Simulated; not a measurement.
# Ta3P4: a trial structure relaxed, part 3 of 3

The task: take a trial cell of Ta3P4 to zero force and stress.

DFT PBE, scalar-relativistic, plane waves, PAW. Earlier steps stand in the parts before.

## (4) Final relaxation

The end of the coarse run is made exact in the group found at a tolerance of 0.06 Å and reduced to its primitive cell.

Input file input.yaml:

```yaml
crystal:
  lattice:
    - [0.0, 4.1277612485, 4.1277612485]
    - [4.1277612485, 0.0, 4.1277612485]
    - [4.1277612485, 4.1277612485, 0.0]
  atoms:
    - { symbol: Ta, position: [0.75, 0.75, 0.75] }
    - { symbol: Ta, position: [0.5, 0.5, 0.5] }
    - { symbol: Ta, position: [0.0, 0.0, 0.0] }
    - { symbol: P, position: [0.3437220623, 0.9688338131, 0.3437220623] }
    - { symbol: P, position: [0.3437220623, 0.3437220623, 0.3437220623] }
    - { symbol: P, position: [0.9688338131, 0.3437220623, 0.3437220623] }
    - { symbol: P, position: [0.3437220623, 0.3437220623, 0.9688338131] }
basis:
  ecutwfc: 420
kpoints:
  mp_grid: { grid: [8, 8, 8] }
hamiltonian:
  xc: pbe
scf:
  occupations: { method: gaussian, width: 0.1 }
output:
  forces: true
  stress: true
  eigenvalues: true
relax:
  adjacent_minimum: "off"
  f_tol: 0.01
  max_steps: 80
  cell: { stress_tol: 0.05 }
```

Command:

```console
$ dft run input.yaml --threads 1 --pin off --max-ram 2560MiB --backend cpu --events-out ev --progress --plain --runs-dir out
```

Log:

```text
Warning: RAYON_NUM_THREADS=1 ignored (pool sized by the plan → 1); use --threads N
Engine: dft, aarch64-unknown-linux-gnu
Pseudopotentials: kind: paw
Pseudopotential: Ta, paw, valence charge 13, recommended cutoff 420 eV (normal), Ta.paw
Pseudopotential: P, paw, valence charge 5, recommended cutoff 420 eV (normal), P.paw
Functional definition: PBE
  parameter kappa = 0.804
  parameter beta = 0.06672455060314922
  exchange = pbe_x(kappa = kappa, mu = beta*pi^2/3)
  correlation = pbe_c(beta = beta)
Crystal: 7 atoms, lattice volume = 140.661 Å³
Basis set: ecut = 420 eV, 2733 PW (Γ), exchange–correlation on 80×80×80 points (8 copies of the dense FFT grid, shifted against one another)
Bands: 37, of which v1, the nominal top of the filled ones, is band 30 counted from 1 (29 counted from 0)
Symmetry: 24 space group operations
Space group: F-43m (ITA 216), of the structure as read, at distance tolerance 5.2e-5 Å
k-points: 29 of 512 (time reversal used)
Non-local potential: Ta, projectors of the file, l = 0: 3, l = 1: 2, l = 2: 2, l = 3: 1
Non-local potential: P, projectors of the file, l = 0: 2, l = 1: 2, l = 2: 2
PAW form: soft (Blöchl's): semilocal exchange-correlation on the pseudo side does not see the compensation charge
PAW one-centre angular grid: Ta, 590 points (default); XC on 64 Gauss nodes
PAW one-centre angular grid: P, 110 points (default); XC on 64 Gauss nodes
Initial density: superposition of atomic densities (neutral atoms: chi_scale 0, normalization atom), corrected by the library's trained network
Initial wavefunctions: pseudopotential atomic-orbital guess
Functional: x = pbe(κ = 0.804, μ = 0.2195149727645171), c = pbe(β = 0.06672455060314922)
SCF iter   1: F=—  HF=-32809.705735 eV  |F-HF|=—  |Δ(HF+E_count)|=         —  Δρ=1.09e-2  dr2=4.78e-1  ethr=1.77e-3  ⟨swp⟩=8.0  Hψ=5578  notcnv=0
preconditioner: auto → Kerker (q_TF=auto, 2.361 Å⁻¹)  [metal: Δε(μ)=0.057 eV  Ē_g=6.094 eV  σ=0.100 eV  W_gap=0.29  n_scr=26 (ndim 8)  ℏωp=18.5 eV  f_vac=0.000  D(μ)=4.47/eV (n_scr^D=26)]
SCF iter   2: F=—  HF=-32809.665497 eV  |F-HF|=—  |Δ(HF+E_count)|=   4.02e-2  Δρ=5.92e-3  dr2=1.27e-1  ethr=8.10e-4  ⟨swp⟩=1.8  Hψ=1397  notcnv=0  defer=7
SCF iter   3: F=—  HF=-32809.651527 eV  |F-HF|=—  |Δ(HF+E_count)|=   1.40e-2  Δρ=1.04e-3  dr2=1.77e-3  ethr=2.16e-4  ⟨swp⟩=2.1  Hψ=1398  notcnv=0  defer=7
SCF iter   4: F=—  HF=-32809.651343 eV  |F-HF|=—  |Δ(HF+E_count)|=   1.84e-4  Δρ=4.00e-4  dr2=4.60e-4  ethr=3.00e-6  ⟨swp⟩=3.0  Hψ=1741  notcnv=0  defer=7
SCF iter   5: F=—  HF=-32809.651319 eV  |F-HF|=—  |Δ(HF+E_count)|=   2.35e-5  Δρ=1.53e-4  dr2=5.39e-5  ethr=7.79e-7  ⟨swp⟩=2.0  Hψ=1099  notcnv=0  defer=7
SCF iter   6: F=—  HF=-32809.651324 eV  |F-HF|=—  |Δ(HF+E_count)|=   4.15e-6  Δρ=3.18e-5  dr2=2.29e-6  ethr=9.14e-8  ⟨swp⟩=2.1  Hψ=1532  notcnv=0  defer=28
SCF iter   7: F=—  HF=-32809.651324 eV  |F-HF|=—  |Δ(HF+E_count)|=   2.71e-7  Δρ=9.20e-6  dr2=1.57e-7  ethr=3.89e-9  ⟨swp⟩=2.3  Hψ=1772  notcnv=0  defer=29
SCF iter   8: F=-32809.651324 eV  HF=-32809.651324 eV  |F-HF|=3.00e-9  |Δ(HF+E_count)|=   2.56e-9  Δρ=1.51e-6  dr2=5.29e-9  ethr=1.69e-10  ⟨swp⟩=12.8  Hψ=5171  notcnv=0
SCF 1 converged in 8 iterations: F = -32809.651324 eV  dr2 = 5.29e-9
relax step   1: F+E_penalty+E_count = -32809.65132388 eV  Δ(F+E_penalty+E_count) = +0.000e0 eV  max|allowed force component| = 3.170e-3 eV/Å  Δτ_max = 0.0000 Å  P = -0.189 GPa  Ω = 140.661 Å³  (8 SCF iters, dr2 threshold 1.00e-7 eV, accepted)
Crystal: 7 atoms, lattice volume = 140.427 Å³
Initial density: handed on by an earlier stage of this run
Initial wavefunctions: those handed on with the density
iter 1 solved again at ethr=7.62e-7 eV; its pass at ethr=3.10e-3 eV (dr2=4.49e-4 eV) is discarded
SCF iter   1: F=—  HF=-32809.651566 eV  |F-HF|=—  |Δ(HF+E_count)|=         —  Δρ=2.89e-4  dr2=4.60e-4  ethr=7.62e-7  ⟨swp⟩=2.1  Hψ=5133  notcnv=0
preconditioner: auto → Kerker (q_TF=auto, 2.361 Å⁻¹)  [metal: Δε(μ)=0.036 eV  Ē_g=6.021 eV  σ=0.100 eV  W_gap=0.20  n_scr=26 (ndim 8)  ℏωp=18.5 eV  f_vac=0.000  D(μ)=4.57/eV (n_scr^D=26)]
SCF iter   2: F=—  HF=-32809.651526 eV  |F-HF|=—  |Δ(HF+E_count)|=   4.00e-5  Δρ=1.31e-4  dr2=9.52e-5  ethr=7.62e-7  ⟨swp⟩=1.2  Hψ=1085  notcnv=0
SCF iter   3: F=—  HF=-32809.651520 eV  |F-HF|=—  |Δ(HF+E_count)|=   6.37e-6  Δρ=1.88e-5  dr2=4.04e-7  ethr=1.61e-7  ⟨swp⟩=2.0  Hψ=1375  notcnv=0
SCF iter   4: F=—  HF=-32809.651520 eV  |F-HF|=—  |Δ(HF+E_count)|=   3.22e-7  Δρ=6.05e-6  dr2=1.41e-7  ethr=6.84e-10  ⟨swp⟩=3.2  Hψ=2093  notcnv=0
iter 5 did not close the SCF: its close was put off for the readings that it lacked (scf_convergence_deferred on its scf_iter line)
SCF iter   5: F=-32809.651520 eV  HF=-32809.651520 eV  |F-HF|=1.46e-10  |Δ(HF+E_count)|=   9.81e-9  Δρ=1.08e-6  dr2=1.21e-9  ethr=2.40e-10  ⟨swp⟩=2.0  Hψ=1215  notcnv=0
SCF iter   6: F=-32809.651520 eV  HF=-32809.651520 eV  |F-HF|=2.04e-10  |Δ(HF+E_count)|=  5.17e-10  Δρ=2.58e-7  dr2=2.47e-10  ethr=2.06e-12  ⟨swp⟩=3.0  Hψ=4508  notcnv=0
SCF 2 converged in 6 iterations: F = -32809.651520 eV  dr2 = 2.47e-10
relax step   2: F+E_penalty+E_count = -32809.65151986 eV  Δ(F+E_penalty+E_count) = -1.960e-4 eV  max|allowed force component| = 1.007e-2 eV/Å  Δτ_max = 0.0004 Å  P = -0.022 GPa  Ω = 140.427 Å³  energy of the carried Pulay correction = +5.173e-5 eV  (6 SCF iters, dr2 threshold 8.97e-8 eV, accepted)
Crystal: 7 atoms, lattice volume = 140.400 Å³
iter 1 solved again at ethr=6.90e-9 eV; its pass at ethr=3.10e-3 eV (dr2=4.07e-6 eV) is discarded
SCF iter   1: F=—  HF=-32809.651535 eV  |F-HF|=—  |Δ(HF+E_count)|=         —  Δρ=3.82e-5  dr2=4.76e-6  ethr=6.90e-9  ⟨swp⟩=3.0  Hψ=5805  notcnv=0
preconditioner: auto → Kerker (q_TF=auto, 2.361 Å⁻¹)  [metal: Δε(μ)=0.033 eV  Ē_g=6.022 eV  σ=0.100 eV  W_gap=0.18  n_scr=26 (ndim 8)  ℏωp=18.5 eV  f_vac=0.000  D(μ)=4.57/eV (n_scr^D=26)]
SCF iter   2: F=—  HF=-32809.651538 eV  |F-HF|=—  |Δ(HF+E_count)|=   3.75e-6  Δρ=1.95e-5  dr2=1.03e-6  ethr=6.90e-9  ⟨swp⟩=2.1  Hψ=1286  notcnv=0
SCF iter   3: F=—  HF=-32809.651538 eV  |F-HF|=—  |Δ(HF+E_count)|=   1.74e-7  Δρ=2.87e-6  dr2=1.54e-8  ethr=1.75e-9  ⟨swp⟩=2.0  Hψ=1572  notcnv=0
iter 4 did not close the SCF: its close was put off for the readings that it lacked (scf_convergence_deferred on its scf_iter line)
SCF iter   4: F=-32809.651538 eV  HF=-32809.651538 eV  |F-HF|=2.37e-9  |Δ(HF+E_count)|=   2.15e-9  Δρ=1.20e-6  dr2=3.64e-9  ethr=2.61e-11  ⟨swp⟩=3.0  Hψ=1819  notcnv=0
iter 5 did not close the SCF: its close was put off for the readings that it lacked (scf_convergence_deferred on its scf_iter line)
SCF iter   5: F=-32809.651538 eV  HF=-32809.651538 eV  |F-HF|=9.46e-11  |Δ(HF+E_count)|=  4.58e-10  Δρ=2.46e-7  dr2=1.67e-10  ethr=6.18e-12  ⟨swp⟩=2.0  Hψ=1590  notcnv=0
SCF iter   6: F=-32809.651538 eV  HF=-32809.651538 eV  |F-HF|=2.91e-11  |Δ(HF+E_count)|=    0.00e0  Δρ=7.31e-8  dr2=2.12e-11  ethr=1.00e-12  ⟨swp⟩=2.9  Hψ=3070  notcnv=0
SCF 3 converged in 6 iterations: F = -32809.651538 eV  dr2 = 2.12e-11
relax step   3: F+E_penalty+E_count = -32809.65153826 eV  Δ(F+E_penalty+E_count) = -1.840e-5 eV  max|allowed force component| = 4.875e-4 eV/Å  Δτ_max = 0.0003 Å  P = -0.001 GPa  Ω = 140.400 Å³  energy of the carried Pulay correction = +5.777e-5 eV  (6 SCF iters, dr2 threshold 6.34e-9 eV, accepted)
Initial wavefunctions: pseudopotential atomic-orbital guess (no wavefunctions were taken with the density)
iter 1 solved again at ethr=5.81e-7 eV; its pass at ethr=3.10e-3 eV (dr2=3.43e-4 eV) is discarded
SCF iter   1: F=—  HF=-32809.651461 eV  |F-HF|=—  |Δ(HF+E_count)|=         —  Δρ=3.91e-6  dr2=1.76e-8  ethr=5.81e-7  ⟨swp⟩=4.6  Hψ=9007  notcnv=0
eigensolver tolerance schedule: the retry pair's looser diagonalisation over-reported the residual by 19458.30 of it (diagonalisation noise at an unbounded share of the residual, at the tolerance the schedule requests for it); recorded, not acted on — ethr = c·dr2/N_el stays at c = 1.0e-1
SCF iter   2: F=—  HF=-32809.651466 eV  |F-HF|=—  |Δ(HF+E_count)|=   5.10e-6  Δρ=1.90e-6  dr2=3.57e-9  ethr=2.98e-11  ⟨swp⟩=5.0  Hψ=3287  notcnv=0
SCF iter   3: F=—  HF=-32809.651466 eV  |F-HF|=—  |Δ(HF+E_count)|=  8.00e-11  Δρ=1.29e-6  dr2=1.49e-9  ethr=6.05e-12  ⟨swp⟩=1.7  Hψ=1213  notcnv=0
iter 4 did not close the SCF: its close was put off for the readings that it lacked (scf_convergence_deferred on its scf_iter line)
SCF iter   4: F=-32809.651466 eV  HF=-32809.651466 eV  |F-HF|=0.00e0  |Δ(HF+E_count)|=  1.82e-10  Δρ=9.50e-8  dr2=2.05e-11  ethr=2.53e-12  ⟨swp⟩=2.0  Hψ=1591  notcnv=0
iter 5 did not close the SCF: its close was put off for the readings that it lacked (scf_convergence_deferred on its scf_iter line)
SCF iter   5: F=-32809.651466 eV  HF=-32809.651466 eV  |F-HF|=7.28e-12  |Δ(HF+E_count)|=  1.46e-11  Δρ=4.01e-8  dr2=3.01e-12  ethr=1.00e-12  ⟨swp⟩=1.3  Hψ=1086  notcnv=0
iter 6 did not close the SCF: its close was put off for the readings that it lacked (scf_convergence_deferred on its scf_iter line)
SCF iter   6: F=-32809.651466 eV  HF=-32809.651466 eV  |F-HF|=0.00e0  |Δ(HF+E_count)|=    0.00e0  Δρ=9.76e-9  dr2=2.53e-13  ethr=1.00e-12  ⟨swp⟩=1.6  Hψ=1148  notcnv=0
iter 7 did not close the SCF: its close was put off for the readings that it lacked (scf_convergence_deferred on its scf_iter line)
SCF iter   7: F=-32809.651466 eV  HF=-32809.651466 eV  |F-HF|=7.28e-12  |Δ(HF+E_count)|=    0.00e0  Δρ=4.60e-9  dr2=6.22e-14  ethr=1.00e-12  ⟨swp⟩=1.8  Hψ=1187  notcnv=0
SCF iter   8: F=-32809.651466 eV  HF=-32809.651466 eV  |F-HF|=0.00e0  |Δ(HF+E_count)|=    0.00e0  Δρ=1.87e-9  dr2=9.61e-15  ethr=1.00e-12  ⟨swp⟩=4.6  Hψ=3605  notcnv=0
SCF 4 converged in 8 iterations: F = -32809.651466 eV  dr2 = 9.61e-15
relax step   4: F+E_penalty+E_count = -32809.65146586 eV  Δ(F+E_penalty+E_count) = +7.240e-5 eV  max|allowed force component| = 4.815e-4 eV/Å  Δτ_max = 0.0000 Å  P = -0.002 GPa  Ω = 140.400 Å³  stress off target by 1.72e-3 GPa  SCF on the basis re-selected at this cell (its energy is not comparable with the rows above)  (8 SCF iters)
basis re-selected at this cell: Δ(F+E_penalty+E_count) = +7.240e-5 eV, ΔP = -0.001 GPa vs the last step (what re-selecting the basis moved, of the pressure what is left beyond the Pulay correction that the steps carried, after the strain that the cell walked since its last selection, with what the two solves' SCF thresholds leave and, on support functions, any second-order correction that the steps lacked; it is no measure of the basis error at this ecutwfc). This SCF's stress stands 1.72e-3 GPa from its target on what of the cell is left free (relax.cell.stress_tol is 5.00e-2 GPa) and its largest allowed force component is 4.82e-4 eV/Å (relax.f_tol is 1.00e-2 eV/Å): within both
SCF converged after 8 iterations
Free energy (F): -32809.651466 eV
Harris-Foulkes:  -32809.651466 eV  (|F-HF|=0.00e0)
Internal energy: -32809.628613 eV  (E = F + TS)
E sigma→0 (E₀):  -32809.640039 eV
Entropy (-TS):   -0.022853 eV (-3.265 meV/atom)
Fermi energy:    11.638735 eV
--- Per-component energies (eV) ---
  E_band       = -541.311467
  E_kinetic    = 1379.888027
  E_local      = -2793.229601  (includes V_loc(G=0)·N_el)
  E_nonlocal   = 177.930317
  E_hartree    = 955.208335
  E_xc         = -897.432801
  E_vxc        = -850.020419  (∫ρ·V_xc dr)
  E_paw        = -27465.592713  (= ΣΔE_a)
  E_vpaw       = -366.296922  (= ΣTr[D̂ρ^β])
  E_aug_tail   = 0.000460  (compensation charges beyond the density's cutoff)
  E_ewald      = -4166.400638
  E_smearing   = -0.022853  (= −TS)
  E_closure    = -0.000000  (closes the sum)
  Σ components = -32809.651466   (vs F -32809.651466, Δ=0.00e0)
--- Forces (eV/Å), atoms counted from 1 ---
  atom   1  Ta    -0.00000000     0.00000000     0.00000000
  atom   2  Ta    -0.00000000     0.00000000     0.00000000
  atom   3  Ta    -0.00000000     0.00000000     0.00000000
  atom   4  P      0.00048152    -0.00048152     0.00048152
  atom   5  P     -0.00048152    -0.00048152    -0.00048152
  atom   6  P     -0.00048152     0.00048152     0.00048152
  atom   7  P      0.00048152     0.00048152    -0.00048152
  max |Σ_I F_I| component: 6.08e-16 eV/Å
--- Stress (GPa, compression-positive) ---
       -0.001720       0.000000      -0.000000
        0.000000      -0.001720       0.000000
       -0.000000      -0.000000      -0.001720
  P = ⅓ Tr σ = -0.0017 GPa (-0.017 kbar)
--- Band table (eV; the first three rows and the last of 29) ---
  k-point 0: bands = ["-57.7430", "-57.6624", "-55.8187", "-24.1098", "-24.1098", "-24.1098", "-24.0036", "-24.0036", "-24.0036", "-22.6103", "-22.6103", "-22.6103", "-5.2521", "1.3034", "1.3034", "1.3034", "3.3423", "6.4628", "6.4628", "6.4628", "6.5988", "6.5988", "9.5781", "10.0244", "10.0244", "10.0244", "11.1824", "11.1824", "11.1824", "12.5317", "12.5317", "12.6385", "12.6385", "13.2888", "13.2888", "13.5395", "13.5395"]
  k-point 1: bands = ["-57.7430", "-57.6624", "-55.8187", "-24.1100", "-24.1100", "-24.1097", "-24.0037", "-24.0034", "-24.0034", "-22.6104", "-22.6103", "-22.6103", "-5.2350", "1.1440", "1.3004", "1.3004", "3.5895", "6.3032", "6.4570", "6.4570", "6.6862", "6.6862", "9.3138", "9.9487", "9.9487", "10.6489", "10.9526", "11.1441", "11.1441", "12.2752", "12.2752", "12.5621", "12.5621", "12.7732", "13.0875", "13.0875", "13.3290"]
  k-point 2: bands = ["-57.7430", "-57.6624", "-55.8187", "-24.1105", "-24.1105", "-24.1094", "-24.0041", "-24.0030", "-24.0030", "-22.6107", "-22.6103", "-22.6103", "-5.1933", "0.8477", "1.2935", "1.2935", "4.0911", "6.0315", "6.4672", "6.4672", "6.8957", "6.8957", "9.0741", "9.6930", "9.6930", "10.4464", "11.0531", "11.0531", "11.6330", "11.9855", "11.9855", "12.1958", "12.3807", "12.3807", "12.9145", "12.9145", "13.1217"]
  k-point 28: bands = ["-57.7429", "-57.6625", "-55.8187", "-24.1129", "-24.1127", "-24.1062", "-24.0078", "-24.0010", "-24.0005", "-22.6109", "-22.6105", "-22.6102", "-5.0979", "0.4985", "1.1663", "1.2555", "5.4253", "5.8087", "5.9256", "6.0998", "7.0284", "7.6393", "8.8210", "9.2070", "10.0144", "10.1178", "10.7988", "10.8693", "11.1280", "11.5965", "11.8903", "12.0622", "12.1306", "12.5795", "12.8621", "12.8742", "13.1687"]
--- Relaxed structure (3 steps of the walk, 3 accepted, 1 SCFs on fresh bases) ---
  F+E_penalty+E_count = -32809.65146586 eV   max|allowed force component| = 4.815e-4 eV/Å   (the final SCF, on the basis selected at the relaxed cell)
  cell:  # Å, volume = 140.4001 Å³
    - [6.369215041119508e-35, 4.125208049966877, 4.125208049966877]
    - [4.125208049966877, -4.203681927138862e-34, 4.125208049966877]
    - [4.125208049966877, 4.125208049966877, -2.1910099741451038e-33]
  atoms:
    - { symbol: Ta, position: [0.75, 0.75, 0.75] }
    - { symbol: Ta, position: [0.5, 0.5, 0.5] }
    - { symbol: Ta, position: [2.814225714309056e-21, -2.8142257143090803e-21, -9.380752381027747e-22] }
    - { symbol: P, position: [0.3437325407488845, 0.9688023777533468, 0.3437325407488844] }
    - { symbol: P, position: [0.3437325407488845, 0.3437325407488845, 0.3437325407488845] }
    - { symbol: P, position: [0.9688023777533468, 0.3437325407488845, 0.3437325407488844] }
    - { symbol: P, position: [0.3437325407488845, 0.3437325407488845, 0.9688023777533468] }
```

It took 68 s on 1 thread of Arm Neoverse V1, shared host; peak memory 0.42 GiB.

Relaxation path:

| step | energy from step 1 (eV/cell) | largest force component (eV/Å) | pressure (GPa) | volume (Å³) |
| --- | --- | --- | --- | --- |
| 1 | 0.0000 | 0.0032 | -0.19 | 140.66 |
| 2 | -0.0002 | 0.0101 | -0.02 | 140.43 |
| 3 | -0.0002 | 0.0005 | 0.00 | 140.40 |
| 4 | -0.0001 | 0.0005 | 0.00 | 140.40 |

Step 1 is the start. Step 4 repeats the geometry before it on a plane-wave basis chosen anew for that cell, so its energy need not be comparable with the rows above.

Lengths and angles in the start's conventional setting:

|  | before | after | change |
| --- | --- | --- | --- |
| a (Å) | 8.256 | 8.250 | -0.1 % |
| b (Å) | 8.256 | 8.250 | -0.1 % |
| c (Å) | 8.256 | 8.250 | -0.1 % |
| volume (Å³/atom) | 20.09 | 20.06 | -0.2 % |
| shortest distance (Å) | 2.188 | 2.187 | -0.1 % |
| space group (0.01 Å) | F-43m | F-43m | same |

Forces and stress were held to the start's 24 operations: a distortion of lower symmetry was not tested.

## (5) Summary of results

This closing draws on all 3 parts. Changes of volume or cell count from the first structure of part 1.

| quantity | value |
| --- | --- |
| symmetry at the end (tolerance 0.05 Å) | space group F-43m (No. 216) |
| conventional cell | a = 8.250 Å, b = 8.250 Å, c = 8.250 Å, α = 90.00°, β = 90.00°, γ = 90.00° |
| volume | 20.06 Å³/atom |
| energy over the elements, black P | +1.40 eV/atom |
| gap on the mesh | none (metal) |

What this shows: The space group F-43m (No. 216) is kept, and the volume per atom shrinks by 7.3 % from the first guess. The formation energy is positive, so the separate elements lie lower. No finished test with a distortion of lower symmetry is shown, so the end may be a saddle point. Spin-orbit coupling is left out for Ta.
